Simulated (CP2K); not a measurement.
# GaCNCl2 (SMILES N#[C][Ga]([Cl])[Cl]) at PM3

What is the vertical ionisation energy of GaCNCl2 at PM3? 

The calculation is run with CP2K 2026.2.

6 further runs of the same task are left out: 6 that didn't finish. Runs told in other sessions of the task aren't counted.

## 1. The structure to begin with

GaCNCl2: 5 atoms, total charge 0, spin state singlet. As SMILES, `N#[C][Ga]([Cl])[Cl]`. The coordinates come from a PBE0-D4/def2-TZVP relaxation.

Bond lengths: N1–C2 1.152 Å, C2–Ga3 1.918 Å, Ga3–Cl4 2.106 Å, Ga3–Cl5 2.106 Å. Angles: N1–C2–Ga3 180.0°, C2–Ga3–Cl4 119.8°, C2–Ga3–Cl5 119.8°, Cl4–Ga3–Cl5 120.5°.

## 2. A single-point energy at PM3

molecule.inp

```
&GLOBAL
    PROJECT_NAME molecule
    RUN_TYPE ENERGY
    PRINT_LEVEL MEDIUM
&END GLOBAL

&FORCE_EVAL
    METHOD Quickstep
    &DFT
        &QS
            METHOD PM3
            EPS_DEFAULT 1.0E-10
            &SE
                &COULOMB
                    CUTOFF [angstrom] 50
                    RC_RANGE [angstrom] 0
                &END COULOMB
                &EXCHANGE
                    CUTOFF [angstrom] 50
                    RC_RANGE [angstrom] 0
                &END EXCHANGE
            &END SE
        &END QS
        &POISSON
            PERIODIC NONE
            POISSON_SOLVER ANALYTIC
        &END POISSON
        # SCF settings
        &SCF
            SCF_GUESS ATOMIC
            EPS_SCF 1.0E-07
            MAX_SCF 150
            ADDED_MOS 4
            &DIAGONALIZATION
                ALGORITHM STANDARD
            &END DIAGONALIZATION
            &MIXING
                METHOD DIRECT_P_MIXING
                ALPHA 0.4
            &END MIXING
        &END SCF
        # extra output
        &PRINT
            &MOMENTS
                PERIODIC F
                REFERENCE COM
                MAX_MOMENT 1
            &END MOMENTS
            &MO ON
                ENERGIES T
                OCCUPATION_NUMBERS T
                NDIGITS 6
                &EACH
                    QS_SCF 0
                &END EACH
                ADD_LAST NUMERIC
            &END MO
            &HIRSHFELD OFF
            &END HIRSHFELD
        &END PRINT
    &END DFT
    &SUBSYS
        &CELL
            ABC 18.6 19.5 19.6
            PERIODIC NONE
        &END CELL
        &COORD
            N      0.909600    -1.318100     1.914000
            C      0.493500    -0.715000     1.025200
            Ga    -0.199400     0.288700    -0.455700
            Cl    -1.735500    -0.526200    -1.643200
            Cl     0.581700     2.197000    -0.881800
        &END COORD
        &TOPOLOGY
            &CENTER_COORDINATES
            &END CENTER_COORDINATES
        &END TOPOLOGY
    &END SUBSYS
&END FORCE_EVAL
```

Command:

```bash
OMP_NUM_THREADS=1 cp2k.psmp -i molecule.inp > molecule.out 2>&1
```

What it wrote:

```text
CP2K| version string:                                       CP2K version 2026.2
 CP2K| Input file name                                              molecule.inp

 GLOBAL| Basis set file name                                           BASIS_SET
 GLOBAL| Potential file name                                           POTENTIAL
 GLOBAL| Coordinate file name                                      __STD_INPUT__
 GLOBAL| Method name                                                        CP2K
 GLOBAL| Project name                                                   molecule
 GLOBAL| Run type                                                         ENERGY
 GLOBAL| FFT library                                                       FFTW3
 GLOBAL| Diagonalization library                                       ScaLAPACK
 GLOBAL| Global print level                                               MEDIUM
 GLOBAL| Total number of message passing processes                             1
 GLOBAL| Number of threads for this process                                    1
 GLOBAL| CPU model name                                                  UNKNOWN

 CELL| Volume [angstrom^3]:                                          7108.920000
 CELL| Vector a [angstrom]:      18.600     0.000     0.000   |a| =    18.600000
 CELL| Vector b [angstrom]:       0.000    19.500     0.000   |b| =    19.500000
 CELL| Vector c [angstrom]:       0.000     0.000    19.600   |c| =    19.600000
 CELL| Angle (b,c), alpha [degree]:                                    90.000000
 CELL| Angle (a,c), beta  [degree]:                                    90.000000
 CELL| Angle (a,b), gamma [degree]:                                    90.000000
 CELL| Numerically orthorhombic:                                             YES
 CELL| Periodicity                                                          NONE

 GENERATE|  Preliminary Number of Bonds generated:                             0
 GENERATE|  Achieved consistency in connectivity generation.

                                   2008 - 2015

 SEMIEMPIRICAL|                             Coulomb Integral cutoff/taper values
 SEMIEMPIRICAL| Cutoff [a.u.]                                             94.486
 SEMIEMPIRICAL| Taper  [a.u.]                                             94.486
 SEMIEMPIRICAL| Range  [a.u.]                                              0.000

 SEMIEMPIRICAL|                            Exchange Integral cutoff/taper values
 SEMIEMPIRICAL| Cutoff [a.u.]                                             94.486
 SEMIEMPIRICAL| Taper  [a.u.]                                             94.486
 SEMIEMPIRICAL| Range  [a.u.]                                              0.000

 ATOMIC KIND INFORMATION

  1. Atomic kind: N                                     Number of atoms:       1

     Orbital Basis Set                                           Nitrogen_STO-6G

       Number of orbital shell sets:                                           2
       Number of orbital shells:                                               2
       Number of primitive Cartesian functions:                               12
       Number of Cartesian basis functions:                                    4
       Number of spherical basis functions:                                    4
       Norm type:                                                              2

     AE Potential information for                                       Nitrogen
       Gaussian exponent of the core charge distribution:               3.555556
       Electronic configuration (s p d ...):                       2   3   0   0

  2. Atomic kind: C                                     Number of atoms:       1

     Orbital Basis Set                                             Carbon_STO-6G

       Number of orbital shell sets:                                           2
       Number of orbital shells:                                               2
       Number of primitive Cartesian functions:                               12
       Number of Cartesian basis functions:                                    4
       Number of spherical basis functions:                                    4
       Norm type:                                                              2

     AE Potential information for                                         Carbon
       Gaussian exponent of the core charge distribution:               3.373250
       Electronic configuration (s p d ...):                       2   2   0   0

  3. Atomic kind: Ga                                    Number of atoms:       1

     Orbital Basis Set                                            Gallium_STO-6G

       Number of orbital shell sets:                                           2
       Number of orbital shells:                                               2
       Number of primitive Cartesian functions:                               12
       Number of Cartesian basis functions:                                    4
       Number of spherical basis functions:                                    4
       Norm type:                                                              2

     AE Potential information for                                        Gallium
       Gaussian exponent of the core charge distribution:               1.259763
       Electronic configuration (s p d ...):                       2   1   0   0

  4. Atomic kind: Cl                                    Number of atoms:       2

     Orbital Basis Set                                           Chlorine_STO-6G

       Number of orbital shell sets:                                           2
       Number of orbital shells:                                               2
       Number of primitive Cartesian functions:                               12
       Number of Cartesian basis functions:                                    4
       Number of spherical basis functions:                                    4
       Norm type:                                                              2

     AE Potential information for                                       Chlorine
       Gaussian exponent of the core charge distribution:               2.040608
       Electronic configuration (s p d ...):                       2   5   0   0

 MOLECULE KIND INFORMATION

 All atoms are their own molecule, skipping detailed information

 TOTAL NUMBERS AND MAXIMUM NUMBERS

  Total number of            - Atomic kinds:                                   4
                             - Atoms:                                          5
                             - Shell sets:                                    10
                             - Shells:                                        10
                             - Primitive Cartesian functions:                 60
                             - Cartesian basis functions:                     20
                             - Spherical basis functions:                     20

  Maximum angular momentum of the orbital basis functions:                     1

 MODULE QUICKSTEP: ATOMIC COORDINATES IN ANGSTROM

   Atom Kind Element         X             Y             Z       Z(eff)     Mass
      1    1 N     7     10.622550      7.992450     11.578600   5.0000  14.0067
      2    2 C     6     10.206450      8.595550     10.689800   4.0000  12.0107
      3    3 Ga   31      9.513550      9.599250      9.208900   3.0000  69.7230
      4    4 Cl   17      7.977450      8.784350      8.021400   7.0000  35.4530
      5    4 Cl   17     10.294650     11.507550      8.782800   7.0000  35.4530

 SCF PARAMETERS         Density guess:                                    ATOMIC
                        --------------------------------------------------------
                        max_scf:                                             150
                        max_scf_history:                                       0
                        max_diis:                                              4
                        --------------------------------------------------------
                        eps_scf:                                        1.00E-07
                        eps_scf_history:                                0.00E+00
                        eps_diis:                                       1.00E-01
                        eps_eigval:                                     1.00E-05
                        --------------------------------------------------------
                        level_shift [a.u.]:                             0.000000
                        added MOs                                         4    0
                        --------------------------------------------------------
                        Mixing method:                           DIRECT_P_MIXING
                        --------------------------------------------------------
                        No outer SCF

 PW_GRID| Information for grid number                                          1
 PW_GRID| Cutoff [a.u.]                                                      1.0
 PW_GRID| spherical cutoff:                                                   NO
 PW_GRID|   Bounds   1             -7       7                Points:          15
 PW_GRID|   Bounds   2             -9       8                Points:          18
 PW_GRID|   Bounds   3             -9       8                Points:          18
 PW_GRID| Volume element (a.u.^3)   9.871         Volume (a.u.^3)     47973.3707
 PW_GRID| Grid span                                                    FULLSPACE

 POISSON| Solver                                                        ANALYTIC
 POISSON| Periodicity                                                       NONE

 Extrapolation method: initial_guess

 Number of electrons:                                                         26
 Number of occupied orbitals:                                                 13
 Number of molecular orbitals:                                                17

 Number of orbital functions:                                                 20
 Number of independent orbital functions:                                     20

 SCF WAVEFUNCTION OPTIMIZATION

  Step     Update method      Time    Convergence         Total energy    Change
  ------------------------------------------------------------------------------
     1 P_Mix/Diag. 0.40E+00    0.0     0.72225407       -31.7315910931 -3.17E+01
     2 P_Mix/Diag. 0.40E+00    0.0     0.45337500       -33.1227507479 -1.39E+00
     3 P_Mix/Diag. 0.40E+00    0.0     0.27963892       -34.1007587162 -9.78E-01
     4 P_Mix/Diag. 0.40E+00    0.0     0.17218412       -34.7441514205 -6.43E-01
     5 P_Mix/Diag. 0.40E+00    0.0     0.13340496       -35.1528060542 -4.09E-01
     6 P_Mix/Diag. 0.40E+00    0.0     0.10907190       -35.4073007672 -2.54E-01
     7 P_Mix/Diag. 0.40E+00    0.0     0.08666928       -35.5639934539 -1.57E-01
     8 DIIS/Diag.  0.52E-02    0.0     0.12149432       -35.6598295139 -9.58E-02
     9 P_Mix/Diag. 0.40E+00    0.0     0.00116460       -35.8088429548 -1.49E-01
    10 DIIS/Diag.  0.11E-03    0.0     0.00152780       -35.8088450947 -2.14E-06
    11 DIIS/Diag.  0.24E-03    0.0     0.00094951       -35.8088516078 -6.51E-06
    12 DIIS/Diag.  0.27E-03    0.0     0.00012251       -35.8088494628  2.14E-06
    13 DIIS/Diag.  0.28E-03    0.0     0.00002155       -35.8088496436 -1.81E-07
    14 DIIS/Diag.  0.28E-03    0.0     0.00200066       -35.8088496314  1.22E-08
    15 DIIS/Diag.  0.57E-04    0.0     0.00030370       -35.8088536602 -4.03E-06
    16 DIIS/Diag.  0.29E-04    0.0     0.00022912       -35.8088537967 -1.36E-07
    17 DIIS/Diag.  0.10E-04    0.0     0.00005881       -35.8088538468 -5.01E-08
    18 DIIS/Diag.  0.33E-05    0.0     0.00002050       -35.8088538505 -3.74E-09
    19 DIIS/Diag.  0.12E-05    0.0     0.00000449       -35.8088538509 -3.75E-10
    20 DIIS/Diag.  0.77E-06    0.0     0.00000473       -35.8088538509 -4.58E-11
    21 DIIS/Diag.  0.19E-06    0.0     0.00000110       -35.8088538510 -1.91E-11
    22 DIIS/Diag.  0.69E-07    0.0     0.00000033       -35.8088538510 -1.27E-12
    23 DIIS/Diag.  0.59E-07    0.0     0.00000023       -35.8088538510 -1.63E-13
    24 DIIS/Diag.  0.41E-07    0.0     0.00000026       -35.8088538510 -9.24E-14
    25 DIIS/Diag.  0.55E-07    0.0     0.00000020       -35.8088538510  1.07E-13
    26 DIIS/Diag.  0.35E-07    0.0     0.00000007       -35.8088538510 -1.21E-13

  *** SCF run converged in    26 steps ***

  Core-core repulsion energy [eV]:                           1193.26020585592755
  Core Hamiltonian energy [eV]:                             -1489.98801340503519
  Two-electron integral energy [eV]:                        -1355.36132010572237
  Electronic energy [eV]:                                   -2167.66867345789660

  Total energy [eV]:                                         -974.40846760196894

  Atomic reference energy [eV]:                               974.22251083430831
  Heat of formation [kcal/mol]:                                -4.28826527506208

 MO| EIGENVALUES AND OCCUPATION NUMBERS
 MO|
 MO|  Index      Eigenvalue [a.u.]        Eigenvalue [eV]             Occupation
 MO|      1              -2.075855             -56.486899               2.000000
 MO|      2              -2.069627             -56.317408               2.000000
 MO|      3              -1.150101             -31.295845               2.000000
 MO|      4              -0.706906             -19.235902               2.000000
 MO|      5              -0.504359             -13.724309               2.000000
 MO|      6              -0.502827             -13.682610               2.000000
 MO|      7              -0.500190             -13.610851               2.000000
 MO|      8              -0.472117             -12.846964               2.000000
 MO|      9              -0.461175             -12.549223               2.000000
 MO|     10              -0.447354             -12.173113               2.000000
 MO|     11              -0.443033             -12.055534               2.000000
 MO|     12              -0.438449             -11.930795               2.000000
 MO|     13              -0.421787             -11.477421               2.000000
 MO|     14              -0.143390              -3.901841               0.000000
 MO|     15              -0.117666              -3.201854               0.000000
 MO|     16              -0.081679              -2.222606               0.000000
 MO|     17              -0.062777              -1.708258               0.000000
 MO| Sum:                                                              26.000000
 MO| E(Fermi):           -0.421787 a.u.        -11.477421 eV
 MO| Band gap:            0.278397 a.u.          7.575580 eV

 POPULATION ANALYSIS

  # Atom   Element   Kind        Atomic population                    Net charge
       1      N         1                 4.998335                      0.001665
       2      C         2                 4.446613                     -0.446613
       3      Ga        3                 1.977297                      1.022703
       4      Cl        4                 7.288886                     -0.288886
       5      Cl        4                 7.288868                     -0.288868
 # Total charge                          26.000000                      0.000000

 SE_DIPOLE| Dipole type                                             non-periodic
 SE_DIPOLE| Moment [a.u.]           0.15654590      -0.22709899       0.33456450
 SE_DIPOLE| Moment [Debye]          0.39789995      -0.57722799       0.85037806
 SE_DIPOLE| Derivative [a.u.]       0.00000000       0.00000000       0.00000000

 ENERGY| Total FORCE_EVAL ( QS ) energy [hartree]            -35.808853850966329

 MEMORY| Estimated peak process memory [MiB]                                 133

 -------------------------------------------------------------------------------
 ----                             MULTIGRID INFO                            ----
 -------------------------------------------------------------------------------
 total grid count     :          2352              cutoff [a.u.]            1.00

 -------------------------------------------------------------------------------
 -                                                                             -
 -                                T I M I N G                                  -
 -                                                                             -
 -------------------------------------------------------------------------------
 SUBROUTINE                       CALLS  ASD         SELF TIME        TOTAL TIME
                                MAXIMUM       AVERAGE  MAXIMUM  AVERAGE  MAXIMUM
 CP2K                                 1  1.0    0.003    0.003    0.043    0.043
 qs_energies                          1  2.0    0.000    0.000    0.036    0.036
 scf_env_do_scf                       1  3.0    0.000    0.000    0.034    0.034
 scf_env_do_scf_inner_loop           26  4.0    0.001    0.001    0.034    0.034
 qs_scf_new_mos                      26  5.0    0.000    0.000    0.024    0.024
 calculate_dm_sparse                 26  6.0    0.000    0.000    0.015    0.015
 cp_dbcsr_plus_fm_fm_t               26  7.0    0.000    0.000    0.015    0.015
 dbcsr_multiply_generic              26  8.0    0.001    0.001    0.011    0.011
 qs_ks_update_qs_env                 26  5.0    0.000    0.000    0.007    0.007
 rebuild_ks_matrix                   26  6.0    0.000    0.000    0.006    0.006
 build_se_fock_matrix                26  7.0    0.000    0.000    0.006    0.006
 make_m2s                            52  9.0    0.000    0.000    0.006    0.006
 build_fock_matrix_coulomb           26  8.0    0.001    0.001    0.005    0.005
 dbcsr_finalize                     455 10.2    0.001    0.001    0.004    0.004
 qs_init_subsys                       1  2.0    0.001    0.001    0.004    0.004
 -------------------------------------------------------------------------------

 -------------------------------------------------------------------------------
```

It took 0.28 s on 1 thread of Arm Neoverse V1, shared host.

(Continued in part 2 of 2.)
